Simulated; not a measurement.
Crystal: HfGe.

```
Hf Ge
1.0
     3.93351    0.00000    0.00000
    -1.96675    3.40652    0.00000
     0.00000    0.00000    3.50962
Hf Ge
1 1
Cartesian
  0.0000 0.0000 1.7548
  0.0000 2.2710 1.7548
```

The cell was built by a generator and needn't be a form met in nature.

Program: an electronic-structure code. Alike in all runs: task single point; potentials or basis built-in PAW; cell as given; k mesh 4 × 4 × 4; smearing fermi-dirac 0.05 eV; the mesh is coarse, so values aren't converged.

Q: Order these runs on this cell by their pressure, lowest first.
A. level B3LYP; spin off; cutoff (eV) 420
B. level HF; spin off; cutoff (eV) 420
C. level r2SCAN0; spin off; cutoff (eV) 500
D. level HSE06; spin SOC, no magnetisation; cutoff (eV) 420
E. level PBEsol0; spin off; cutoff (eV) 420

A: E (35.1 GPa), D (37.5 GPa), C (39.2 GPa), A (40.8 GPa), B (54.6 GPa).

Caveats: all runs use coarse meshes; the PAW data sets come from PBE, with cores solved anew for the run's functional, which leaves a small shift of forces and pressure; the thresholds are loose for stress; the pressure on the cell as given is tens of GPa (some runs); so large a pressure means that the cell lies far from this level's equilibrium, or that cutoff or potentials fall short (some runs).

Wall-clock times with 2 atoms in the input: B3LYP single point, 13 s; r2SCAN0 single point, 16 s; PBEsol0 single point, 25 s; HF single point, 38 s; HSE06 single point with spin-orbit coupling, 95 s. They ran on one NVIDIA H100 GPU, with 2 threads of AMD EPYC 7R13 (Zen 3). This isn't a like-for-like benchmark. The hosts were shared, so the times are rough. The program was a development build.
